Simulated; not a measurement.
# Li3Bi5C2: a trial structure relaxed, part 3 of 3

Where does this trial cell of Li3Bi5C2 go when cell and atoms are let free?

DFT PBE, scalar-relativistic, plane waves, PAW.

**4. Final relaxation**

The end of the coarse run is made exact in the group found at a tolerance of 0.06 Å and reduced to its primitive cell.

File input.yaml:

```yaml
crystal:
  lattice:
    - [6.8441492181, 0.0, 0.0]
    - [-3.422074609, 5.9272070902, 0.0]
    - [0.0, 0.0, 8.2928278434]
  atoms:
    - { symbol: Li, position: [0.4005301432, 0.0, 0.5] }
    - { symbol: Li, position: [0.0, 0.4005301432, 0.5] }
    - { symbol: Li, position: [0.5994698568, 0.5994698568, 0.5] }
    - { symbol: Bi, position: [0.0, 0.0, 0.5] }
    - { symbol: Bi, position: [0.3333333333, 0.6666666667, 0.2440627297] }
    - { symbol: Bi, position: [0.3333333333, 0.6666666667, 0.7559372703] }
    - { symbol: Bi, position: [0.6666666667, 0.3333333333, 0.7559372703] }
    - { symbol: Bi, position: [0.6666666667, 0.3333333333, 0.2440627297] }
    - { symbol: C, position: [0.3333333333, 0.6666666667, 0.5] }
    - { symbol: C, position: [0.6666666667, 0.3333333333, 0.5] }
basis:
  ecutwfc: 420
kpoints:
  mp_grid: { grid: [6, 6, 6] }
hamiltonian:
  xc: pbe
scf:
  occupations: { method: gaussian, width: 0.1 }
output:
  forces: true
  stress: true
  eigenvalues: true
  write_density: true
  write_potential: true
  elf: true
  volumetric_format: npy
relax:
  adjacent_minimum: "off"
  f_tol: 0.01
  max_steps: 80
  cell: { stress_tol: 0.05 }
```

Launch:

```sh
$ dft run input.yaml --threads 1 --pin off --max-ram 2560MiB --backend cpu --events-out ev --progress --plain --runs-dir out
```

Output:

```text
Warning: RAYON_NUM_THREADS=1 ignored (pool sized by the plan → 1); use --threads N
Engine: dft, x86_64-unknown-linux-gnu
Pseudopotentials: kind: paw
Pseudopotential: Li, paw, valence charge 3, recommended cutoff 420 eV (normal), Li.paw
Pseudopotential: Bi, paw, valence charge 15, recommended cutoff 420 eV (normal), Bi.paw
Pseudopotential: C, paw, valence charge 4, recommended cutoff 420 eV (normal), C.paw
Functional definition: PBE
  parameter kappa = 0.804
  parameter beta = 0.06672455060314922
  exchange = pbe_x(kappa = kappa, mu = beta*pi^2/3)
  correlation = pbe_c(beta = beta)
Crystal: 10 atoms, lattice volume = 336.413 Å³
Basis set: ecut = 420 eV, 6555 PW (Γ), exchange–correlation on 96×96×120 points (8 copies of the dense FFT grid, shifted against one another)
Bands: 56, of which v1, the nominal top of the filled ones, is band 46 counted from 1 (45 counted from 0)
Symmetry: 12 space group operations
Space group: P-62m (ITA 189), of the structure as read, at distance tolerance 7.0e-5 Å
k-points: 28 of 216 (time reversal used)
Non-local potential: Li, projectors of the file, l = 0: 3, l = 1: 2, l = 2: 1
Non-local potential: Bi, projectors of the file, l = 0: 2, l = 1: 2, l = 2: 2, l = 3: 2
Non-local potential: C, projectors of the file, l = 0: 2, l = 1: 2, l = 2: 1
PAW form: soft (Blöchl's): semilocal exchange-correlation on the pseudo side does not see the compensation charge
PAW one-centre angular grid: Li, 110 points (default); XC on 64 Gauss nodes
PAW one-centre angular grid: Bi, 590 points (default); XC on 64 Gauss nodes
PAW one-centre angular grid: C, 110 points (default); XC on 64 Gauss nodes
Initial density: superposition of atomic densities (neutral atoms: chi_scale 0, normalization atom), corrected by the library's trained network
Initial wavefunctions: pseudopotential atomic-orbital guess
Functional: x = pbe(κ = 0.804, μ = 0.2195149727645171), c = pbe(β = 0.06672455060314922)
SCF iter   1: F=—  HF=-63091.440976 eV  |F-HF|=—  |Δ(HF+E_count)|=         —  Δρ=9.53e-3  dr2=1.77e0  ethr=1.77e-3  ⟨swp⟩=9.0  Hψ=7210  notcnv=0
preconditioner: auto → LDOS  [metal: Δε(μ)=0.058 eV  Ē_g=7.323 eV  σ=0.100 eV  W_gap=0.31  n_scr=58 (ndim 8)  ℏωp=12.1 eV  f_vac=0.171  D(μ)=4.14/eV (n_scr^D=20)  β→1.0]
SCF iter   2: F=—  HF=-63091.337736 eV  |F-HF|=—  |Δ(HF+E_count)|=   1.03e-1  Δρ=7.00e-3  dr2=1.17e0  ethr=1.77e-3  ⟨swp⟩=3.0  Hψ=2150  notcnv=0  defer=68
SCF iter   3: F=—  HF=-63091.258207 eV  |F-HF|=—  |Δ(HF+E_count)|=   7.95e-2  Δρ=2.57e-3  dr2=8.57e-2  ethr=1.27e-3  ⟨swp⟩=2.4  Hψ=1718  notcnv=0  defer=68
SCF iter   4: F=—  HF=-63091.251623 eV  |F-HF|=—  |Δ(HF+E_count)|=   6.58e-3  Δρ=6.87e-4  dr2=4.05e-3  ethr=9.32e-5  ⟨swp⟩=1.3  Hψ=1805  notcnv=0  defer=60
SCF iter   5: F=—  HF=-63091.251431 eV  |F-HF|=—  |Δ(HF+E_count)|=   1.93e-4  Δρ=3.24e-4  dr2=6.46e-4  ethr=4.40e-6  ⟨swp⟩=2.0  Hψ=2708  notcnv=0  defer=60
SCF iter   6: F=—  HF=-63091.251397 eV  |F-HF|=—  |Δ(HF+E_count)|=   3.32e-5  Δρ=1.65e-4  dr2=2.79e-4  ethr=7.03e-7  ⟨swp⟩=2.8  Hψ=2681  notcnv=0  defer=60
SCF iter   7: F=—  HF=-63091.251392 eV  |F-HF|=—  |Δ(HF+E_count)|=   5.52e-6  Δρ=6.75e-5  dr2=2.81e-5  ethr=3.03e-7  ⟨swp⟩=1.0  Hψ=1504  notcnv=0  defer=60
SCF iter   8: F=—  HF=-63091.251298 eV  |F-HF|=—  |Δ(HF+E_count)|=   9.41e-5  Δρ=3.95e-5  dr2=7.87e-6  ethr=3.05e-8  ⟨swp⟩=2.0  Hψ=2123  notcnv=0  defer=60
SCF iter   9: F=—  HF=-63091.251298 eV  |F-HF|=—  |Δ(HF+E_count)|=   2.74e-7  Δρ=1.47e-5  dr2=8.06e-7  ethr=8.55e-9  ⟨swp⟩=3.0  Hψ=2874  notcnv=0  defer=60
SCF iter  10: F=—  HF=-63091.251298 eV  |F-HF|=—  |Δ(HF+E_count)|=   1.76e-7  Δρ=4.30e-6  dr2=1.56e-7  ethr=8.76e-10  ⟨swp⟩=2.0  Hψ=2162  notcnv=0  defer=60
SCF iter  11: F=-63091.251298 eV  HF=-63091.251298 eV  |F-HF|=2.04e-10  |Δ(HF+E_count)|=   2.92e-9  Δρ=6.59e-7  dr2=3.54e-9  ethr=1.09e-10  ⟨swp⟩=17.1  Hψ=11575  notcnv=0
SCF 1 converged in 11 iterations: F = -63091.251298 eV  dr2 = 3.54e-9
relax step   1: F+E_penalty+E_count = -63091.25129819 eV  Δ(F+E_penalty+E_count) = +0.000e0 eV  max|allowed force component| = 1.980e-3 eV/Å  Δτ_max = 0.0000 Å  P = +0.087 GPa  Ω = 336.413 Å³  (11 SCF iters, dr2 threshold 1.00e-7 eV, accepted)
[... 14 lines left out ...]
relax step   2: F+E_penalty+E_count = -63091.26644736 eV  Δ(F+E_penalty+E_count) = -1.515e-2 eV  max|allowed force component| = 3.170e-2 eV/Å  Δτ_max = 0.0319 Å  P = -0.011 GPa  Ω = 334.918 Å³  energy of the carried Pulay correction = +5.184e-4 eV  (7 SCF iters, dr2 threshold 3.13e-7 eV, accepted)
[... 14 lines left out ...]
relax step   3: F+E_penalty+E_count = -63091.27033450 eV  Δ(F+E_penalty+E_count) = -3.887e-3 eV  max|allowed force component| = 2.312e-2 eV/Å  Δτ_max = 0.0631 Å  P = +0.148 GPa  Ω = 328.846 Å³  energy of the carried Pulay correction = +2.463e-3 eV  (9 SCF iters, dr2 threshold 2.39e-7 eV, accepted)
[... 13 lines left out ...]
relax step   4: F+E_penalty+E_count = -63091.27470026 eV  Δ(F+E_penalty+E_count) = -4.366e-3 eV  max|allowed force component| = 3.606e-2 eV/Å  Δτ_max = 0.0386 Å  P = -0.053 GPa  Ω = 334.404 Å³  energy of the carried Pulay correction = +7.417e-4 eV  (8 SCF iters, dr2 threshold 5.40e-7 eV, accepted)
[... 12 lines left out ...]
relax step   5: F+E_penalty+E_count = -63091.27532596 eV  Δ(F+E_penalty+E_count) = -6.257e-4 eV  max|allowed force component| = 4.974e-3 eV/Å  Δτ_max = 0.0030 Å  P = +0.009 GPa  Ω = 334.313 Å³  energy of the carried Pulay correction = +7.817e-4 eV  (8 SCF iters, dr2 threshold 1.08e-7 eV, accepted)
[... 13 lines left out ...]
relax step   6: F+E_penalty+E_count = -63091.27487294 eV  Δ(F+E_penalty+E_count) = +4.530e-4 eV  max|allowed force component| = 4.941e-3 eV/Å  Δτ_max = 0.0000 Å  P = +0.009 GPa  Ω = 334.313 Å³  stress off target by 2.71e-2 GPa  SCF on the basis re-selected at this cell (its energy is not comparable with the rows above)  (8 SCF iters)
basis re-selected at this cell: Δ(F+E_penalty+E_count) = +4.530e-4 eV, ΔP = +0.000 GPa vs the last step (what re-selecting the basis moved, of the pressure what is left beyond the Pulay correction that the steps carried, after the strain that the cell walked since its last selection, with what the two solves' SCF thresholds leave and, on support functions, any second-order correction that the steps lacked; it is no measure of the basis error at this ecutwfc). The dense FFT grid was sized anew with the basis: this SCF ran on 48×48×54 points, the steps before it on 48×48×60, so part of this shift can come from that change (see relax.cell in the input reference). This SCF's stress stands 2.71e-2 GPa from its target on what of the cell is left free (relax.cell.stress_tol is 5.00e-2 GPa) and its largest allowed force component is 4.94e-3 eV/Å (relax.f_tol is 1.00e-2 eV/Å): within both
WARN: The input density's exchange-correlation potential varies sharply where the density is thin. Do not read a vacuum level from v_tot or v_xc, or from such a field of the output density. On a cell that repeats whose density bears no net charge and no dipole along the vacuum's axis use v_es (v_loc + v_h of the components); under efield.dipole_correction with no amplitude use v_es + v_field, which holds any external_charges[].barrier, or the levels of the report's work_function block, which leave it out; under a non-zero efield.amplitude the vacuum is tilted and has no level; on a cell that repeats and bears such a dipole with no correction it is tilted too, and efield.dipole_correction with no amplitude gives each side of its ramp a level where efield: is served; in a cell that repeats whose density bears a net charge (total_charge, or a fill off its count) it is curved and has none; of a slab under crystal.periodic whose density bears no net charge use v_es, which has a level on each side, short of where the two are joined; of another it falls or rises all the way out and has none; of a slab beside external_charges read slab_vacuum_level instead, which it has where they leave it neutral. The grid or the basis barely resolves most such structure, and the values can differ between equally converged runs; as a rule a tighter scf.convergence.dr2_threshold does not remove it. Where the density itself ripples (under the LDA too) a higher basis.ecutwfc lessens it. The files hold the spikes' plane waves up to the density's cutoff. Files: v_tot and the like, and their columns of v_z.tsv (output.write_potential); v_xc and the like, and their columns of v_comp_z.tsv (output.write_potential_components); where files of the output density stand in their place, no point of their own thin density is over the threshold below, and this is of outcome.potential() and, of a run that writes arrays (npy), the arrays of these names. Measured: with its Gaussian average of σ = 0.25 Å subtracted twice, the exchange-correlation potential is over 0.1 eV at 69 of the grid points where the equally averaged density (valence and model cores) is under 1e-3 e/Å³, and 0.911 eV at the most among them, at an averaged density of 9.5e-4 e/Å³. See output.write_potential in the manual, Limitations
SCF converged after 8 iterations
Free energy (F): -63091.274873 eV
Harris-Foulkes:  -63091.274873 eV  (|F-HF|=1.46e-11)
Internal energy: -63091.212646 eV  (E = F + TS)
E sigma→0 (E₀):  -63091.243759 eV
Entropy (-TS):   -0.062227 eV (-6.223 meV/atom)
Fermi energy:    4.657736 eV
--- Per-component energies (eV) ---
  E_band       = -1182.883201
  E_kinetic    = 1744.324325
  E_local      = -11288.195846  (includes V_loc(G=0)·N_el)
  E_nonlocal   = 2753.911715
  E_hartree    = 3979.595301
  E_xc         = -875.459906
  E_vxc        = -869.443751  (∫ρ·V_xc dr)
  E_paw        = -53578.243819  (= ΣΔE_a)
  E_vpaw       = -1482.667921  (= ΣTr[D̂ρ^β])
  E_aug_tail   = -0.002162  (compensation charges beyond the density's cutoff)
  E_ewald      = -5827.142254
  E_smearing   = -0.062227  (= −TS)
  E_closure    = -0.000000  (closes the sum)
  Σ components = -63091.274873   (vs F -63091.274873, Δ=0.00e0)
--- Forces (eV/Å), atoms counted from 1 ---
  atom   1  Li    -0.00494075     0.00000000     0.00000000
  atom   2  Li     0.00247037    -0.00427881     0.00000000
  atom   3  Li     0.00247037     0.00427881     0.00000000
  atom   4  Bi     0.00000000     0.00000000     0.00000000
  atom   5  Bi    -0.00000000    -0.00000000     0.00087086
  atom   6  Bi     0.00000000    -0.00000000    -0.00087086
  atom   7  Bi    -0.00000000     0.00000000    -0.00087086
  atom   8  Bi    -0.00000000     0.00000000     0.00087086
  atom   9  C      0.00000000    -0.00000000     0.00000000
  atom  10  C      0.00000000    -0.00000000     0.00000000
  max |Σ_I F_I| component: 6.92e-17 eV/Å
--- Stress (GPa, compression-positive) ---
        0.027094      -0.000000       0.000000
       -0.000000       0.027094       0.000000
        0.000000       0.000000      -0.026026
  P = ⅓ Tr σ = 0.0094 GPa (0.094 kbar)
--- Band table (eV; the first three rows and the last of 28) ---
  k-point 0: bands = ["-40.8049", "-40.8032", "-40.8032", "-18.5901", "-18.5789", "-18.5311", "-18.5182", "-18.4606", "-18.4606", "-18.4594", "-18.4594", "-18.4485", "-18.4485", "-18.4464", "-18.4464", "-18.4395", "-18.4395", "-18.4337", "-18.4337", "-18.4245", "-18.4245", "-18.4183", "-18.4183", "-17.3867", "-17.3001", "-17.3001", "-17.0914", "-17.0914", "-8.3805", "-7.9854", "-6.8225", "-6.1636", "-4.9729", "-3.5656", "-3.0883", "1.0321", "1.0321", "1.7551", "1.7657", "1.7657", "2.2317", "2.8932", "2.8932", "4.3378", "4.6176", "4.6176", "4.7499", "4.7499", "4.8859", "4.8859", "5.3243", "6.0414", "6.0414", "6.6918", "7.7113", "9.8691"]
[... 3 lines left out ...]
--- Relaxed structure (5 steps of the walk, 5 accepted, 1 SCFs on fresh bases) ---
  F+E_penalty+E_count = -63091.27487294 eV   max|allowed force component| = 4.941e-3 eV/Å   (the final SCF, on the basis selected at the relaxed cell)
  cell:  # Å, volume = 334.3127 Å³
    - [6.927959985143288, -2.922106078181894e-11, 0.0]
    - [-3.4639799925463377, 5.999789343550759, 0.0]
    - [0.0, 0.0, 8.042877468244932]
  atoms:
    - { symbol: Li, position: [0.39815756466195723, -1.0004575833211976e-19, 0.49999999999999994] }
    - { symbol: Li, position: [8.326672684688674e-17, 0.39815756466195723, 0.49999999999999994] }
    - { symbol: Li, position: [0.6018424353380426, 0.6018424353380427, 0.49999999999999994] }
    - { symbol: Bi, position: [-3.7756457996717306e-20, 5.1217479611419857e-20, 0.49999999999999994] }
    - { symbol: Bi, position: [0.33333333333333326, 0.6666666666666666, 0.23706217210468522] }
    - { symbol: Bi, position: [0.33333333333333326, 0.6666666666666666, 0.762937827895315] }
    - { symbol: Bi, position: [0.6666666666666666, 0.3333333333333333, 0.762937827895315] }
    - { symbol: Bi, position: [0.6666666666666666, 0.3333333333333333, 0.23706217210468522] }
    - { symbol: C, position: [0.33333333333333326, 0.6666666666666666, 0.49999999999999994] }
    - { symbol: C, position: [0.6666666666666666, 0.3333333333333333, 0.49999999999999994] }
```

It took 4.8 min on 1 thread of Intel Xeon Platinum 8375C at 2.90GHz (Ice Lake), shared host; peak memory 0.83 GiB.

Relaxation path:

```csv
step,E - E(step 1) (eV/cell),largest force component (eV/Å),pressure (GPa),volume (Å³)
1,0.0000,0.0020,0.09,336.41
2,-0.0151,0.0317,-0.01,334.92
3,-0.0190,0.0231,0.15,328.85
4,-0.0234,0.0361,-0.05,334.40
5,-0.0240,0.0050,0.01,334.31
6,-0.0236,0.0049,0.01,334.31
```

Step 1 is the start. Step 6 repeats the geometry before it on a plane-wave basis chosen anew for that cell, so its energy need not be comparable with the rows above.

|  | before | after | change |
| --- | --- | --- | --- |
| a (Å) | 6.844 | 6.928 | +1.2 % |
| b (Å) | 6.844 | 6.928 | +1.2 % |
| c (Å) | 8.293 | 8.043 | -3.0 % |
| volume (Å³/atom) | 33.64 | 33.43 | -0.6 % |
| shortest distance (Å) | 2.090 | 2.115 | +1.2 % |
| space group (0.01 Å) | P-62m | P-62m | same |

Forces and stress were held to the start's 12 operations: a distortion of lower symmetry was not tested.

Density in a lattice plane of the grid's cell (edges 6.93 and 6.93 Å, at 0.500 of the third edge), which holds Li and Bi and C.

Ten even steps from ' ' (0.03 e/Å³) to '@' (8.77 e/Å³):
```
##==..          ::==::                    ::++##
--..                                      ..--==
                                            ....
                                                
                ......                          
              ........                          
            ..........      ::==::              
            ......        ::%%##..              
                          ::==..                
                                                
----                                            
@@++                          ........        ++
==..                        ..........      ..==
                            ........            
                            ......              
                                                
  ....                                          
--==--..                                      ..
####++::          ..==::                    ..==
@@##==..        ::##%%::                  ..==##
```
Columns run along the first of these edges and rows up along the second, over one cell in 24 and 20 even steps from the bottom left corner. Atoms in the plane (fractional): Li at (0.40, 1.00), Li at (0.00, 0.40), Li at (0.60, 0.60), Bi at (1.00, 0.00), C at (0.33, 0.67), C at (0.67, 0.33).

ELF in the same plane.

Values, 12 rows by 12 columns:
```
0.24 0.47 0.65 0.06 0.27 0.08 0.16 0.09 0.14 0.57 0.47 0.25
0.50 0.57 0.21 0.14 0.48 0.74 0.60 0.18 0.20 0.65 0.53 0.47
0.43 0.14 0.18 0.69 0.75 0.74 0.69 0.13 0.05 0.38 0.65 0.57
0.06 0.10 0.60 0.73 0.09 0.74 0.45 0.36 0.57 0.05 0.20 0.14
0.03 0.16 0.74 0.76 0.72 0.72 0.12 0.99 0.36 0.13 0.18 0.09
0.08 0.07 0.48 0.69 0.60 0.19 0.05 0.12 0.45 0.69 0.60 0.16
0.98 0.29 0.12 0.18 0.10 0.03 0.19 0.72 0.74 0.74 0.74 0.08
0.61 0.07 0.20 0.14 0.06 0.10 0.60 0.72 0.09 0.75 0.48 0.27
0.37 0.65 0.57 0.44 0.14 0.18 0.69 0.76 0.73 0.69 0.14 0.06
0.53 0.47 0.49 0.57 0.20 0.12 0.48 0.74 0.60 0.18 0.21 0.65
0.25 0.25 0.47 0.65 0.07 0.29 0.07 0.16 0.10 0.14 0.57 0.47
0.33 0.25 0.53 0.37 0.61 0.98 0.08 0.03 0.06 0.43 0.50 0.24
```
Columns run along the first of these edges and rows up along the second, over one cell in 12 and 12 even steps from the bottom left corner. Atoms in the plane (fractional): Li at (0.40, 1.00), Li at (0.00, 0.40), Li at (0.60, 0.60), Bi at (1.00, 0.00), C at (0.33, 0.67), C at (0.67, 0.33).

Both are smooth fields of the valence electrons: close to the nuclei they are not physical.

The highest ELF values outside the cores: 0.82 on the C–Li line, 0.8 Å from C; 0.81 in the shell around C, 0.7 Å from C; 0.71 on the Li–Bi line, 1.3 Å from Li.

**5. Results**

What follows sums up all 3 parts. Changes of volume or cell count from the first structure of part 1.

| quantity | value |
| --- | --- |
| symmetry at the end (tolerance 0.05 Å) | space group P-62m (No. 189) |
| conventional cell | a = 6.928 Å, b = 6.928 Å, c = 8.043 Å, α = 90.00°, β = 90.00°, γ = 120.00° |
| volume | 33.43 Å³/atom |
| energy over the elements | +0.75 eV/atom |
| gap on the mesh | none (metal) |

The space group P-62m (No. 189) is kept, and the volume per atom grows by 43.9 % from the first guess. With a positive formation energy it can't be a ground state. No finished test with a distortion of lower symmetry is shown, so the end may be a saddle point. Spin-orbit coupling is left out for Bi. 
